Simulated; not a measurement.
# WS: a scan of the volume, part 2 of 4

Aim, for WS: follow energy and moments against volume.

DFT PBE+U, scalar-relativistic, plane waves, PAW. The steps go on from the part before.

## (3) V/V0 = 0.92, start: antiparallel moments

Input file input.yaml:

```yaml
crystal:
  lattice:
    - [0.0, 2.8931964807, 2.8931964807]
    - [5.7863929613, 2.8931964807, 2.8931964807]
    - [5.7863929613, 5.7863929613, 0.0]
  atoms:
    - { symbol: W, position: [1.0, 0.0, 0.0], spin: 1.0 }
    - { symbol: S, position: [0.25, 0.25, 0.0] }
    - { symbol: W, position: [1.0, 0.0, 0.5], spin: -1.0 }
    - { symbol: S, position: [0.25, 0.25, 0.5] }
basis:
  ecutwfc: 420
kpoints:
  mp_grid: { grid: [12, 12, 6] }
hamiltonian:
  xc: pbe
  hubbard: { sites: [{ species: W, l: d, u_eff: 6.2 }] }
scf:
  occupations: { method: gaussian, width: 0.1 }
output:
  forces: true
  stress: true
  eigenvalues: true
  populations: true
  write_density: true
  write_potential: true
  elf: true
  volumetric_format: npy
magnetization:
  spin_polarized: true
```

On the command line:

```sh
$ dft run input.yaml --threads 1 --pin off --max-ram 2560MiB --backend cpu --events-out ev --progress --plain --runs-dir out
```

The log of the run:

```text
Warning: RAYON_NUM_THREADS=1 ignored (pool sized by the plan → 1); use --threads N
basis.fft_grid_basis auto: the FFT boxes are laid along the combinations [[1, 0, 0], [-1, 1, 0], [0, -1, 1]] of the cell's own vectors, 4.092, 5.786 and 4.092 Å long. The dense box has 30×40×30 points. Along the cell's own vectors, as sized, it would have 30×48×60, 2.40 times as many. basis.fft_grid_basis: typed keeps the cell's own vectors: state it where this run's energies or levels are differenced outside the engine with another run's, or held beside a run that keeps those vectors. Those combinations have planes normal to reciprocal vector 3, as the cell's own vectors have. Each planar average written beside output.write_density, output.write_potential has a row for each plane of the box: 30. The volumetric files lie along those combinations, not along the cell's own vectors: a cube or XSF file states them, and fields.json those of NumPy files.
W: projections on atomic orbitals take those of the free atom [Kr 4d10 4f14] 5s2 5p6 5d4 6s2, of charge +0.00 (hamiltonian.pseudopotentials.projection_atoms); the dataset's partial waves leave at most 6.5e-5 of an orbital's norm unspanned inside its sphere
S: projections on atomic orbitals take those of the free atom [Ne] 3s2 3p4, of charge +0.00 (hamiltonian.pseudopotentials.projection_atoms); the dataset's partial waves leave at most 1.6e-7 of an orbital's norm unspanned inside its sphere
Engine: dft, aarch64-unknown-linux-gnu
Pseudopotentials: kind: paw
Pseudopotential: W, paw, valence charge 14, recommended cutoff 420 eV (normal), W.paw
Pseudopotential: S, paw, valence charge 6, recommended cutoff 420 eV (normal), S.paw
Functional definition: PBE
  parameter kappa = 0.804
  parameter beta = 0.06672455060314922
  exchange = pbe_x(kappa = kappa, mu = beta*pi^2/3)
  correlation = pbe_c(beta = beta)
Crystal: 4 atoms, lattice volume = 96.871 Å³
Basis set: ecut = 420 eV, 1891 PW (Γ), FFT grids on a1, −a1+a2, −a2+a3, exchange–correlation on 60×80×60 points (8 copies of the dense FFT grid, shifted against one another)
Bands: 26, of which v1, the nominal top of the filled ones, is band 20 counted from 1 (19 counted from 0)
Symmetry: 8 space group operations
Space group: P-4m2 (ITA 115), of the structure as read, at distance tolerance 4.6e-5 Å
Magnetic group: BNS 115.290 (UNI 950), of the structure as read, at distance tolerance 4.6e-5 Å
k-points: 100 of 864 (time reversal used)
Non-local potential: W, projectors of the file, l = 0: 3, l = 1: 2, l = 2: 2, l = 3: 1
Non-local potential: S, projectors of the file, l = 0: 2, l = 1: 2, l = 2: 2
PAW form: soft (Blöchl's): semilocal exchange-correlation on the pseudo side does not see the compensation charge
PAW one-centre angular grid: W, 590 points (default); XC on 64 Gauss nodes
PAW one-centre angular grid: S, 110 points (default); XC on 64 Gauss nodes
Initial density: superposition of atomic densities (chi_scale 0.1, normalization cell)
Starting moments: Σ|m| = 2 μB on 2 of 4 sites
Starting magnetic order: antiferromagnet; a translation exchanges its spin sublattices: spin-degenerate at every k-point
Initial wavefunctions: pseudopotential atomic-orbital guess
Functional: x = pbe(κ = 0.804, μ = 0.2195149727645171), c = pbe(β = 0.06672455060314922)
SCF iter   1: F=—  HF=-22555.708245 eV  |F-HF|=—  |Δ(HF+E_count)|=         —  Δρ=3.13e-2 (↑3.13e-2 ↓3.13e-2)  dr2=1.76e0  dr2_m=5.52e-1  M=0.000 μB ∫|m|=4.342 μB  β_m=1.00  ethr=3.10e-3  ⟨swp⟩=5.1  Hψ=11664  notcnv=0
preconditioner: auto → Kerker (q_TF=auto, 2.354 Å⁻¹)  [metal: Δε(μ)=0.002 eV  Ē_g=7.187 eV  σ=0.100 eV  W_gap=0.01  n_scr=20 (ndim 8)  ℏωp=18.5 eV  f_vac=0.000  D(μ)=4.54/eV (n_scr^D=36)]
spin=Collinear: Kerker preconditioning applied to the charge; magnetization (m = ρ↑ − ρ↓) channel mixes plain (no charge-response kernel on spin).
SCF iter   2: F=—  HF=-22557.740658 eV  |F-HF|=—  |Δ(HF+E_count)|=    2.03e0  Δρ=2.01e-2 (↑2.01e-2 ↓2.01e-2)  dr2=6.95e-1  dr2_m=2.11e-1  M=0.000 μB ∫|m|=5.898 μB  β_m=1.00  ethr=3.10e-3  ⟨swp⟩=2.9  Hψ=5325  notcnv=0  defer=99
SCF iter   3: F=—  HF=-22559.095248 eV  |F-HF|=—  |Δ(HF+E_count)|=    1.35e0  Δρ=1.04e-2 (↑1.04e-2 ↓1.04e-2)  dr2=1.92e-1  dr2_m=5.89e-2  M=0.000 μB ∫|m|=6.698 μB  β_m=1.00  ethr=1.74e-3  ⟨swp⟩=2.1  Hψ=4399  notcnv=0  defer=102
SCF iter   4: F=—  HF=-22559.969369 eV  |F-HF|=—  |Δ(HF+E_count)|=   8.74e-1  Δρ=4.92e-3 (↑4.92e-3 ↓4.92e-3)  dr2=4.95e-2  dr2_m=1.52e-2  M=0.000 μB ∫|m|=7.119 μB  β_m=1.00  ethr=4.81e-4  ⟨swp⟩=2.1  Hψ=4637  notcnv=0  defer=108
SCF iter   5: F=—  HF=-22560.513648 eV  |F-HF|=—  |Δ(HF+E_count)|=   5.44e-1  Δρ=3.33e-3 (↑3.33e-3 ↓3.33e-3)  dr2=2.37e-2  dr2_m=5.96e-3  M=0.000 μB ∫|m|=7.362 μB  β_m=1.00  ethr=1.24e-4  ⟨swp⟩=2.4  Hψ=4265  notcnv=0  defer=108
SCF iter   6: F=—  HF=-22560.844686 eV  |F-HF|=—  |Δ(HF+E_count)|=   3.31e-1  Δρ=2.20e-3 (↑2.20e-3 ↓2.20e-3)  dr2=1.28e-2  dr2_m=1.49e-3  M=0.000 μB ∫|m|=7.501 μB  β_m=1.00  ethr=5.92e-5  ⟨swp⟩=2.1  Hψ=5484  notcnv=0  defer=112
SCF iter   7: F=—  HF=-22561.034888 eV  |F-HF|=—  |Δ(HF+E_count)|=   1.90e-1  Δρ=1.41e-3 (↑1.41e-3 ↓1.41e-3)  dr2=4.48e-4  dr2_m=1.64e-3  M=0.000 μB ∫|m|=7.627 μB  β_m=1.00  ethr=3.19e-5  ⟨swp⟩=2.0  Hψ=4236  notcnv=0  defer=113
SCF iter   8: F=—  HF=-22561.148026 eV  |F-HF|=—  |Δ(HF+E_count)|=   1.13e-1  Δρ=9.66e-4 (↑9.66e-4 ↓9.66e-4)  dr2=7.69e-4  dr2_m=7.02e-4  M=0.000 μB ∫|m|=7.710 μB  β_m=1.00  ethr=1.12e-6  ⟨swp⟩=2.8  Hψ=5090  notcnv=0  defer=113
SCF iter   9: F=—  HF=-22561.214308 eV  |F-HF|=—  |Δ(HF+E_count)|=   6.63e-2  Δρ=6.27e-4 (↑6.27e-4 ↓6.27e-4)  dr2=2.82e-4  dr2_m=3.09e-4  M=0.000 μB ∫|m|=7.768 μB  β_m=0.30  ethr=1.12e-6  ⟨swp⟩=2.6  Hψ=4877  notcnv=0  defer=112
Mixer restart at iter 9: flushing history
spin-set hold released at iteration 9 (site moments contracting): the magnetisation degrees of freedom join the quasi-Newton model from the next iteration; the mixer history was flushed
SCF iter  10: F=—  HF=-22561.252684 eV  |F-HF|=—  |Δ(HF+E_count)|=   3.84e-2  Δρ=8.95e-4 (↑8.95e-4 ↓8.95e-4)  dr2=6.97e-4  dr2_m=6.11e-4  M=0.000 μB ∫|m|=7.806 μB  β_m=0.65  ethr=7.04e-7  ⟨swp⟩=2.2  Hψ=3851  notcnv=0  defer=112
SCF iter  11: F=—  HF=-22561.305613 eV  |F-HF|=—  |Δ(HF+E_count)|=   5.29e-2  Δρ=6.46e-4 (↑6.46e-4 ↓6.46e-4)  dr2=6.13e-4  dr2_m=2.75e-4  M=0.000 μB ∫|m|=7.930 μB  β_m=0.82  ethr=7.04e-7  ⟨swp⟩=3.1  Hψ=6035  notcnv=0  defer=114
SCF iter  12: F=—  HF=-22561.306103 eV  |F-HF|=—  |Δ(HF+E_count)|=   4.89e-4  Δρ=1.38e-4 (↑1.38e-4 ↓1.38e-4)  dr2=5.88e-5  dr2_m=8.80e-6  M=0.000 μB ∫|m|=7.942 μB  β_m=0.91  ethr=7.04e-7  ⟨swp⟩=2.0  Hψ=4725  notcnv=0  defer=115
SCF iter  13: F=—  HF=-22561.306165 eV  |F-HF|=—  |Δ(HF+E_count)|=   6.18e-5  Δρ=3.63e-5 (↑3.63e-5 ↓3.63e-5)  dr2=7.09e-6  dr2_m=1.36e-7  M=0.000 μB ∫|m|=7.949 μB  β_m=0.96  ethr=1.47e-7  ⟨swp⟩=2.0  Hψ=3746  notcnv=0  defer=116
SCF iter  14: F=—  HF=-22561.306172 eV  |F-HF|=—  |Δ(HF+E_count)|=   7.41e-6  Δρ=9.14e-6 (↑9.14e-6 ↓9.14e-6)  dr2=3.99e-7  dr2_m=1.97e-8  M=0.000 μB ∫|m|=7.949 μB  β_m=0.98  ethr=1.77e-8  ⟨swp⟩=2.0  Hψ=3525  notcnv=0  defer=116
SCF iter  15: F=-22561.306172 eV  HF=-22561.306172 eV  |F-HF|=2.31e-8  |Δ(HF+E_count)|=   5.25e-7  Δρ=2.51e-6 (↑2.51e-6 ↓2.51e-6)  dr2=1.27e-8  dr2_m=2.71e-9  M=0.000 μB ∫|m|=7.949 μB  ethr=2.50e-10  ⟨swp⟩=13.7  Hψ=18800  notcnv=0
SCF 1 converged in 15 iterations: F = -22561.306172 eV  dr2 = 1.27e-8
Symmetry: 4 space group operations
k-points: 154 of 864 (time reversal used)
Initial density: read from a saved state, or passed on in memory by an earlier SCF of this step, an earlier step, the calling program or the single point that the run made first
Starting moments: Σ|m| = 2 μB on 2 of 4 sites; this step starts from the density that it was given
Initial wavefunctions: those read from a saved state, or passed on in memory by an earlier step or the calling program
the translation (0, 0, 0.5) carries every atom to within crystal.symmetry.tolerance of an atom of its element with the starting moment reversed, but both spin channels are solved: the run starts from a saved state that isn't shown to keep it, or this solve from the single point that its walk made first
iter 1 solved again at ethr=3.17e-11 eV; its pass at ethr=2.50e-6 eV (dr2=1.27e-8 eV) is discarded
SCF iter   1: F=—  HF=-22561.306172 eV  |F-HF|=—  |Δ(HF+E_count)|=         —  Δρ=2.51e-6 (↑2.51e-6 ↓2.51e-6)  dr2=1.27e-8  dr2_m=2.71e-9  M=0.000 μB ∫|m|=7.949 μB  ethr=3.17e-11  ⟨swp⟩=1.0  Hψ=43106  notcnv=0
preconditioner: auto → Kerker (q_TF=auto, 2.354 Å⁻¹)  [metal: Δε(μ)=0.028 eV  Ē_g=8.730 eV  σ=0.100 eV  W_gap=0.16  n_scr=20 (ndim 8)  ℏωp=18.5 eV  f_vac=0.013  D(μ)=1.46/eV (n_scr^D=6)]
spin=Collinear: Kerker preconditioning applied to the charge; magnetization (m = ρ↑ − ρ↓) channel mixes plain (no charge-response kernel on spin).
SCF iter   2: F=—  HF=-22561.367144 eV  |F-HF|=—  |Δ(HF+E_count)|=   6.10e-2  Δρ=2.16e-3 (↑2.16e-3 ↓2.15e-3)  dr2=2.33e-2  dr2_m=8.73e-4  M=0.000 μB ∫|m|=7.714 μB  ethr=2.50e-6  ⟨swp⟩=1.0  Hψ=47950  notcnv=0
```

Run time: 2.8 min. Hardware: 1 thread of Arm Neoverse V2, shared host.

It was stopped at the time limit.

(Continued in part 3 of 4.)
